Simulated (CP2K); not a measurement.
# SiSe (SMILES [Si][Se]), step by step

Aim: energy and forces (PBE/pcseg-0), then energy and forces (PBE/pcseg-1), then energy and forces, then energy and gradient (PBE/aug-pcseg-1), then energy and forces, then energy and gradient (PBE/pcseg-2), then energy and forces of SiSe. 

The results are computed with CP2K 2026.2.

1 further run of the same task is left out (it didn't finish).

## (1) The system as given

SiSe: 2 atoms, total charge 0, spin state singlet. As SMILES, `[Si][Se]`. The Si1–Se2 distance was set to 1.856 Å, away from the relaxed value.

Bond lengths: Si1–Se2 1.856 Å.

## (2) Energy and gradient at PBE/pcseg-0 (run 1)

Contents of calc.inp:

```
&GLOBAL
    PROJECT_NAME calc
    RUN_TYPE ENERGY_FORCE
    PRINT_LEVEL MEDIUM
&END GLOBAL

&FORCE_EVAL
    METHOD QUICKSTEP
    &DFT
        BASIS_SET_FILE_NAME ./pcseg_0.basis
        POTENTIAL_FILE_NAME POTENTIAL
        &QS
            METHOD GAPW
            EPS_DEFAULT 1.0E-10
        &END QS
        &MGRID
            CUTOFF 280
            REL_CUTOFF 50
            NGRIDS 4
        &END MGRID
        &POISSON
            PERIODIC NONE
            POISSON_SOLVER MULTIPOLE
        &END POISSON
        &SCF
            SCF_GUESS ATOMIC
            EPS_SCF 1.0E-06
            MAX_SCF 80
            ADDED_MOS 3
            &DIAGONALIZATION
                ALGORITHM STANDARD
            &END DIAGONALIZATION
            &MIXING
                METHOD DIRECT_P_MIXING
                ALPHA 0.4
            &END MIXING
        &END SCF
        &XC
            &XC_FUNCTIONAL
                &GGA_X_PBE
                &END GGA_X_PBE
                &GGA_C_PBE
                &END GGA_C_PBE
            &END XC_FUNCTIONAL
        &END XC
        &PRINT
            &MOMENTS
                PERIODIC F
                REFERENCE COM
                MAX_MOMENT 1
            &END MOMENTS
            &MO ON
                ENERGIES T
                OCCUPATION_NUMBERS T
                NDIGITS 6
                &EACH
                    QS_SCF 0
                &END EACH
                ADD_LAST NUMERIC
            &END MO
            &HIRSHFELD OFF
            &END HIRSHFELD
        &END PRINT
    &END DFT
    &SUBSYS
        &CELL
            ABC 8.2 8.2 10.1
            PERIODIC NONE
        &END CELL
        &COORD
            Si     4.100000     4.100000     4.122250
            Se     4.100000     4.100000     5.977750
        &END COORD
        &KIND Si
            BASIS_SET pcseg-0
            POTENTIAL ALL
        &END KIND
        &KIND Se
            BASIS_SET pcseg-0
            POTENTIAL ALL
        &END KIND
    &END SUBSYS
    &PRINT
        &FORCES ON
        &END FORCES
    &END PRINT
&END FORCE_EVAL
```

The run is started by

```bash
$ OMP_NUM_THREADS=2 cp2k.psmp -i calc.inp -o calc.out
```

The log of the run:

```text
CP2K| version string:                                       CP2K version 2026.2
[...]
 GLOBAL| Method name                                                        CP2K
[...]
 GLOBAL| Run type                                                   ENERGY_FORCE
[...]
 DFT| Spin restricted Kohn-Sham (RKS) calculation                            RKS
 DFT| Multiplicity                                                             1
[...]
 DFT| Charge                                                                   0
[...]
 FUNCTIONAL| GGA_X_PBE:
[...]
 FUNCTIONAL| GGA_C_PBE:
[...]
 QS| Method:                                                                GAPW
[...]
 QS| Density cutoff [a.u.]:                                                140.0
[...]
 QS| Relative density cutoff [a.u.]:                                        25.0
[...]
                             - Atoms:                                          2
[...]
                             - Spherical basis functions:                     35
[...]
 Number of electrons:                                                         48
[...]
     1 P_Mix/Diag. 0.40E+00    0.3     0.36003938     -2687.7441393877 -2.69E+03
[...]
    13 DIIS/Diag.  0.23E-07    0.3     0.00000003     -2687.2532332304  4.55E-12
  *** SCF run converged in    13 steps ***
[...]
  Overlap energy of the core charge distribution:               0.00002624265470
  Self energy of the core charge distribution:               -765.07526859885138
  Core Hamiltonian energy:                                  -2101.06627888260709
  Hartree energy:                                              70.07032343033650
  Exchange-correlation energy:                                -15.00217987806531
[...]
                     Mulliken Population Analysis
 #  Atom  Element  Kind  Atomic population                           Net charge
       1     Si       1         13.766211                              0.233789
       2     Se       2         34.233789                             -0.233789
 # Total charge                             48.000000                  0.000000
[...]
  Dipole moment [Debye]
    X=  0.1246431E-08 Y=  0.1246436E-08 Z= -0.4713660E+00  Total=      0.4713660
  Decoupling Energy:                                               0.0000332473
 ENERGY| Total FORCE_EVAL ( QS ) energy [hartree]          -2687.253233230450860
 FORCES| Atomic forces [hartree/bohr]
 FORCES|   Atom     x               y               z               |f|
 FORCES|      1  7.86835053E-10  7.86837995E-10 -2.23982441E-01   2.23982441E-01
 FORCES|      2  7.75531547E-09  7.75529984E-09  2.23999126E-01   2.23999126E-01
 FORCES| Sum     8.54215052E-09  8.54213783E-09  1.66846645E-05
 FORCES| Total atomic force                                       1.66846688E-05
[...]
```

It took 4.8 s on 2 threads of Arm Neoverse V2, shared host; peak memory 0.49 GiB.

## (3) Energy and gradient at PBE/pcseg-1 (run 2)

Contents of calc.inp:

```
&GLOBAL
   PROJECT_NAME calc
   RUN_TYPE ENERGY_FORCE
   PRINT_LEVEL MEDIUM
&END GLOBAL
&FORCE_EVAL
   METHOD Quickstep
   &DFT
      BASIS_SET_FILE_NAME ./pcseg_1.basis
      POTENTIAL_FILE_NAME POTENTIAL
      CHARGE 0
      MULTIPLICITY 1
      &QS
         METHOD GAPW
         EPS_DEFAULT 1.0E-10
      &END QS
      &MGRID
         CUTOFF 280
         REL_CUTOFF 50
         NGRIDS 4
      &END MGRID
      &POISSON
         PERIODIC NONE
         POISSON_SOLVER MULTIPOLE
      &END POISSON
      &SCF
         SCF_GUESS ATOMIC
         EPS_SCF 1.0E-06
         MAX_SCF 80
         ADDED_MOS 3
         &DIAGONALIZATION
            ALGORITHM STANDARD
         &END DIAGONALIZATION
         &MIXING
            METHOD DIRECT_P_MIXING
            ALPHA 0.4
         &END MIXING
      &END SCF
      &XC
         &XC_FUNCTIONAL
            &GGA_X_PBE
            &END GGA_X_PBE
            &GGA_C_PBE
            &END GGA_C_PBE
         &END XC_FUNCTIONAL
      &END XC
      &PRINT
         &MOMENTS
            PERIODIC F
            REFERENCE COM
            MAX_MOMENT 1
         &END MOMENTS
         &MO ON
            ENERGIES T
            OCCUPATION_NUMBERS T
            NDIGITS 6
            &EACH
               QS_SCF 0
            &END EACH
            ADD_LAST NUMERIC
         &END MO
         &HIRSHFELD OFF
         &END HIRSHFELD
      &END PRINT
   &END DFT
   &SUBSYS
      &CELL
         ABC [angstrom] 8.2 8.2 10.3
         PERIODIC NONE
      &END CELL
      &COORD
         Si     4.100000     4.100000     4.119175
         Se     4.100000     4.100000     6.180825
      &END COORD
      &KIND Si
         BASIS_SET pcseg-1
         POTENTIAL ALL
      &END KIND
      &KIND Se
         BASIS_SET pcseg-1
         POTENTIAL ALL
      &END KIND
   &END SUBSYS
   &PRINT
      &FORCES ON
      &END FORCES
   &END PRINT
&END FORCE_EVAL
```

The run is started by

```bash
$ OMP_NUM_THREADS=2 cp2k.psmp calc.inp > calc.out
```

The log of the run:

```text
CP2K| version string:                                       CP2K version 2026.2
[...]
 GLOBAL| Method name                                                        CP2K
[...]
 GLOBAL| Run type                                                   ENERGY_FORCE
[...]
 DFT| Spin restricted Kohn-Sham (RKS) calculation                            RKS
 DFT| Multiplicity                                                             1
[...]
 DFT| Charge                                                                   0
[...]
 FUNCTIONAL| GGA_X_PBE:
[...]
 FUNCTIONAL| GGA_C_PBE:
[...]
 QS| Method:                                                                GAPW
[...]
 QS| Density cutoff [a.u.]:                                                140.0
[...]
 QS| Relative density cutoff [a.u.]:                                        25.0
[...]
                             - Atoms:                                          2
[...]
                             - Spherical basis functions:                     45
[...]
 Number of electrons:                                                         48
[...]
     1 P_Mix/Diag. 0.40E+00    0.3     0.41480690     -2690.4399962443 -2.69E+03
[...]
    12 DIIS/Diag.  0.14E-05    0.3     0.00000080     -2690.2792913555 -4.14E-10
  *** SCF run converged in    12 steps ***
[...]
  Overlap energy of the core charge distribution:               0.00000089114697
  Self energy of the core charge distribution:               -765.07526859885138
  Core Hamiltonian energy:                                  -2104.52541146756266
  Hartree energy:                                              83.87626428677477
  Exchange-correlation energy:                                -19.72580921376216
[...]
                     Mulliken Population Analysis
 #  Atom  Element  Kind  Atomic population                           Net charge
       1     Si       1         13.754868                              0.245132
       2     Se       2         34.245132                             -0.245132
 # Total charge                             48.000000                  0.000000
[...]
  Dipole moment [Debye]
    X= -0.2402080E-08 Y= -0.2402242E-08 Z= -0.9652710E+00  Total=      0.9652710
  Decoupling Energy:                                               0.0000497147
 ENERGY| Total FORCE_EVAL ( QS ) energy [hartree]          -2690.279291355491750
 FORCES| Atomic forces [hartree/bohr]
 FORCES|   Atom     x               y               z               |f|
 FORCES|      1 -9.21864311E-10 -9.21861619E-10 -1.72467279E-02   1.72467279E-02
 FORCES|      2 -1.12320853E-08 -1.12320889E-08  1.72484680E-02   1.72484680E-02
 FORCES| Sum    -1.21539496E-08 -1.21539505E-08  1.74004008E-06
 FORCES| Total atomic force                                       1.74012497E-06
[...]
```

It took 4.8 s on 2 threads of Arm Neoverse V2, shared host; peak memory 0.51 GiB.

Runs 3 to 5 aren't shown in full; the table further down has their settings and results.

## (4) Energy and forces at PBE/pcseg-2 (run 6)

Contents of qs.inp:

```
&GLOBAL
    PROJECT_NAME qs
    RUN_TYPE ENERGY_FORCE
    PRINT_LEVEL MEDIUM
&END GLOBAL
&FORCE_EVAL
    METHOD Quickstep
    &DFT
        BASIS_SET_FILE_NAME ./pcseg_2.basis
        POTENTIAL_FILE_NAME POTENTIAL
        CHARGE 0
        MULTIPLICITY 1
        &QS
            METHOD GAPW
            EPS_DEFAULT 1.0E-10
        &END QS
        &MGRID
            CUTOFF 280
            REL_CUTOFF 50
            NGRIDS 4
        &END MGRID
        &POISSON
            PERIODIC NONE
            POISSON_SOLVER MULTIPOLE
        &END POISSON
        &SCF
            SCF_GUESS ATOMIC
            EPS_SCF 1.0E-06
            MAX_SCF 80
            ADDED_MOS 3
            &DIAGONALIZATION
                ALGORITHM STANDARD
            &END DIAGONALIZATION
            &MIXING
                METHOD DIRECT_P_MIXING
                ALPHA 0.4
            &END MIXING
        &END SCF
        &XC
            &XC_FUNCTIONAL
                &GGA_X_PBE
                &END GGA_X_PBE
                &GGA_C_PBE
                &END GGA_C_PBE
            &END XC_FUNCTIONAL
        &END XC
        &PRINT
            &MOMENTS
                PERIODIC F
                REFERENCE COM
                MAX_MOMENT 1
            &END MOMENTS
            &MO ON
                ENERGIES T
                OCCUPATION_NUMBERS T
                NDIGITS 6
                &EACH
                    QS_SCF 0
                &END EACH
                ADD_LAST NUMERIC
            &END MO
            &HIRSHFELD OFF
            &END HIRSHFELD
        &END PRINT
    &END DFT
    &SUBSYS
        &CELL
            ABC [angstrom] 8.2 8.2 10.3
            PERIODIC NONE
        &END CELL
        &COORD
            Si     4.100000     4.100000     4.119175
            Se     4.100000     4.100000     6.180825
        &END COORD
        &KIND Si
            BASIS_SET pcseg-2
            POTENTIAL ALL
        &END KIND
        &KIND Se
            BASIS_SET pcseg-2
            POTENTIAL ALL
        &END KIND
    &END SUBSYS
    &PRINT
        &FORCES ON
        &END FORCES
    &END PRINT
&END FORCE_EVAL
```

The run is started by

```bash
$ OMP_NUM_THREADS=2 cp2k.psmp -i qs.inp > qs.out 2>&1
```

The log of the run:

```text
CP2K| version string:                                       CP2K version 2026.2
[...]
 GLOBAL| Method name                                                        CP2K
[...]
 GLOBAL| Run type                                                   ENERGY_FORCE
[...]
 DFT| Spin restricted Kohn-Sham (RKS) calculation                            RKS
 DFT| Multiplicity                                                             1
[...]
 DFT| Charge                                                                   0
[...]
 FUNCTIONAL| GGA_X_PBE:
[...]
 FUNCTIONAL| GGA_C_PBE:
[...]
 QS| Method:                                                                GAPW
[...]
 QS| Density cutoff [a.u.]:                                                140.0
[...]
 QS| Relative density cutoff [a.u.]:                                        25.0
[...]
                             - Atoms:                                          2
[...]
                             - Spherical basis functions:                     77
[...]
 Number of electrons:                                                         48
[...]
     1 P_Mix/Diag. 0.40E+00    0.4     0.28068316     -2690.7680232377 -2.69E+03
[...]
    13 DIIS/Diag.  0.12E-05    0.4     0.00000063     -2690.6176550829  1.00E-11
  *** SCF run converged in    13 steps ***
[...]
  Overlap energy of the core charge distribution:               0.00000089114697
  Self energy of the core charge distribution:               -765.07526859885138
  Core Hamiltonian energy:                                  -2105.07249129755382
  Hartree energy:                                              90.89317843564164
  Exchange-correlation energy:                                -20.09487073251647
[...]
                     Mulliken Population Analysis
 #  Atom  Element  Kind  Atomic population                           Net charge
       1     Si       1         13.662402                              0.337598
       2     Se       2         34.337598                             -0.337598
 # Total charge                             48.000000                 -0.000000
[...]
  Dipole moment [Debye]
    X= -0.1661192E-08 Y= -0.1661141E-08 Z= -0.1201906E+01  Total=      1.2019059
  Decoupling Energy:                                               0.0000584819
 ENERGY| Total FORCE_EVAL ( QS ) energy [hartree]          -2690.617655082926831
 FORCES| Atomic forces [hartree/bohr]
 FORCES|   Atom     x               y               z               |f|
 FORCES|      1 -9.72145254E-10 -9.72139950E-10 -1.18778469E-02   1.18778469E-02
 FORCES|      2 -5.09245538E-09 -5.09247228E-09  1.18689753E-02   1.18689753E-02
 FORCES| Sum    -6.06460063E-09 -6.06461223E-09 -8.87168325E-06
 FORCES| Total atomic force                                       8.87168740E-06
[...]
```

Run time: 6 s. Hardware: 2 threads of Arm Neoverse V2, shared host; peak memory 0.57 GiB.

## (5) Energy and forces at PBE/pcseg-2 (run 7)

Contents of qs.inp:

```
&FORCE_EVAL
 METHOD QS
 &DFT
  BASIS_SET_FILE_NAME ./pcseg_2.basis
  POTENTIAL_FILE_NAME POTENTIAL
  CHARGE 0
  MULTIPLICITY 1
  &QS
   METHOD GAPW
   EPS_DEFAULT 1.0E-10
  &END
  &MGRID
   CUTOFF 280
   REL_CUTOFF 50
   NGRIDS 4
  &END
  &POISSON
   PERIODIC NONE
   POISSON_SOLVER MULTIPOLE
  &END
  &SCF
   SCF_GUESS ATOMIC
   EPS_SCF 1.0E-06
   MAX_SCF 80
   ADDED_MOS 3
   &DIAGONALIZATION
    ALGORITHM STANDARD
   &END
   &MIXING
    METHOD DIRECT_P_MIXING
    ALPHA 0.4
   &END
  &END
  &XC
   &XC_FUNCTIONAL
    &GGA_X_PBE
    &END
    &GGA_C_PBE
    &END
   &END
  &END
  &PRINT
   &MOMENTS
    PERIODIC F
    REFERENCE COM
    MAX_MOMENT 1
   &END
   &MO ON
    ENERGIES T
    OCCUPATION_NUMBERS T
    NDIGITS 6
    &EACH
     QS_SCF 0
    &END
    ADD_LAST NUMERIC
   &END
   &HIRSHFELD OFF
   &END
  &END
 &END
 &SUBSYS
  &CELL
   ABC [angstrom] 8.2 8.2 10.1
   PERIODIC NONE
  &END
  &COORD
   Si     4.100000     4.100000     4.122250
   Se     4.100000     4.100000     5.977750
  &END
  &KIND Si
   BASIS_SET pcseg-2
   POTENTIAL ALL
  &END
  &KIND Se
   BASIS_SET pcseg-2
   POTENTIAL ALL
  &END
 &END
 &PRINT
  &FORCES ON
  &END
 &END
&END
&GLOBAL
 PROJECT_NAME qs
 RUN_TYPE ENERGY_FORCE
 PRINT_LEVEL MEDIUM
&END
```

The run is started by

```bash
$ OMP_NUM_THREADS=2 cp2k.psmp -i qs.inp -o qs.out
```

The log of the run:

```text
CP2K| version string:                                       CP2K version 2026.2
[...]
 GLOBAL| Method name                                                        CP2K
[...]
 GLOBAL| Run type                                                   ENERGY_FORCE
[...]
 DFT| Spin restricted Kohn-Sham (RKS) calculation                            RKS
 DFT| Multiplicity                                                             1
[...]
 DFT| Charge                                                                   0
[...]
 FUNCTIONAL| GGA_X_PBE:
[...]
 FUNCTIONAL| GGA_C_PBE:
[...]
 QS| Method:                                                                GAPW
[...]
 QS| Density cutoff [a.u.]:                                                140.0
[...]
 QS| Relative density cutoff [a.u.]:                                        25.0
[...]
                             - Atoms:                                          2
[...]
                             - Spherical basis functions:                     77
[...]
 Number of electrons:                                                         48
[...]
     1 P_Mix/Diag. 0.40E+00    0.4     0.32925134     -2690.9824613074 -2.69E+03
[...]
    13 DIIS/Diag.  0.97E-07    0.4     0.00000018     -2690.5849122496  0.00E+00
  *** SCF run converged in    13 steps ***
[...]
  Overlap energy of the core charge distribution:               0.00002624265470
  Self energy of the core charge distribution:               -765.07526859885138
  Core Hamiltonian energy:                                  -2104.89484833823735
  Hartree energy:                                              90.67764785439321
  Exchange-correlation energy:                                -20.17592718733398
[...]
                     Mulliken Population Analysis
 #  Atom  Element  Kind  Atomic population                           Net charge
       1     Si       1         13.710134                              0.289866
       2     Se       2         34.289866                             -0.289866
 # Total charge                             48.000000                  0.000000
[...]
  Dipole moment [Debye]
    X=  0.1873752E-08 Y=  0.1873763E-08 Z= -0.5107450E+00  Total=      0.5107450
  Decoupling Energy:                                               0.0000203807
 ENERGY| Total FORCE_EVAL ( QS ) energy [hartree]          -2690.584912249626086
 FORCES| Atomic forces [hartree/bohr]
 FORCES|   Atom     x               y               z               |f|
 FORCES|      1  1.12416844E-09  1.12416614E-09 -1.79072230E-01   1.79072230E-01
 FORCES|      2  5.47837377E-09  5.47833911E-09  1.79057908E-01   1.79057908E-01
 FORCES| Sum     6.60254221E-09  6.60250526E-09 -1.43228135E-05
 FORCES| Total atomic force                                       1.43228165E-05
[...]
```

Wall time 6 s (2 threads of Arm Neoverse V2, shared host); peak memory 0.57 GiB.

## (6) The series

| run | level | cell | partner | energy (Eh) | dipole moment (D) | HOMO energy (eV) | LUMO energy (eV) | wall time |
| --- | --- | --- | --- | --- | --- | --- | --- | --- |
| 1 | PBE/pcseg-0 | (8.2, 8.2, 10.1) | bond moved | -2687.253233 | 0.47 | -6.46 | -2.75 | 4.8 s |
| 2 | PBE/pcseg-1 | (8.2, 8.2, 10.3) | base | -2690.279291 | 0.97 | -6.64 | -3.05 | 4.8 s |
| 3 | PBE/pcseg-1 | (8.2, 8.2, 10.1) | bond moved | -2690.243520 | 0.25 | -6.39 | -2.53 | 5.1 s |
| 4 | PBE/aug-pcseg-1 | (8.2, 8.2, 10.3) | base | -2690.281278 | 1.09 | -6.70 | -3.13 | 5.4 s |
| 5 | PBE/aug-pcseg-1 | (8.2, 8.2, 10.1) | bond moved | -2690.245459 | 0.37 | -6.46 | -2.63 | 5.1 s |
| 6 | PBE/pcseg-2 | (8.2, 8.2, 10.3) | base | -2690.617655 | 1.20 | -6.59 | -3.07 | 6 s |
| 7 | PBE/pcseg-2 | (8.2, 8.2, 10.1) | bond moved | -2690.584912 | 0.51 | -6.35 | -2.57 | 6 s |

## (7) Outcome

| quantity | value |
| --- | --- |
| run 7, PBE/pcseg-2: total energy | -2690.58491 Eh |
| run 7, PBE/pcseg-2: dipole moment | 0.51 D |
| run 7, PBE/pcseg-2: HOMO energy | -6.35 eV |
| run 7, PBE/pcseg-2: LUMO energy | -2.57 eV |
| run 7, PBE/pcseg-2: HOMO–LUMO gap | 3.78 eV |
| run 7, PBE/pcseg-2: largest force on an atom | 9.208 eV/Å |
| energy change with the Si1–Se2 bond shortened from 2.062 to 1.856 Å, PBE/pcseg-1 | 0.973 eV |
| energy change with the Si1–Se2 bond shortened from 2.062 to 1.856 Å, PBE/aug-pcseg-1 | 0.975 eV |
| energy change with the Si1–Se2 bond shortened from 2.062 to 1.856 Å, PBE/pcseg-2 | 0.891 eV |

In words: At PBE/pcseg-1: with the Si1–Se2 bond shortened from 2.062 to 1.856 Å the energy rises by 0.97 eV (93.9 kJ/mol). The first shape isn't relaxed at this level, so the change isn't measured from a minimum. At PBE/aug-pcseg-1: with the Si1–Se2 bond shortened from 2.062 to 1.856 Å the energy rises by 0.97 eV (22.5 kcal/mol). At PBE/pcseg-2: with the Si1–Se2 bond shortened from 2.062 to 1.856 Å the energy rises by 0.89 eV (86.0 kJ/mol). Over runs 1, 3, 5, 7 the dipole moment (its size) runs from 0.25 D (PBE/pcseg-1) to 0.51 D (PBE/pcseg-2). Over runs 1, 3, 5, 7 the HOMO–LUMO gap runs from 3.71 eV (PBE/pcseg-0) to 3.87 eV (PBE/pcseg-1). All runs together took 37 s, the longest 6 s.
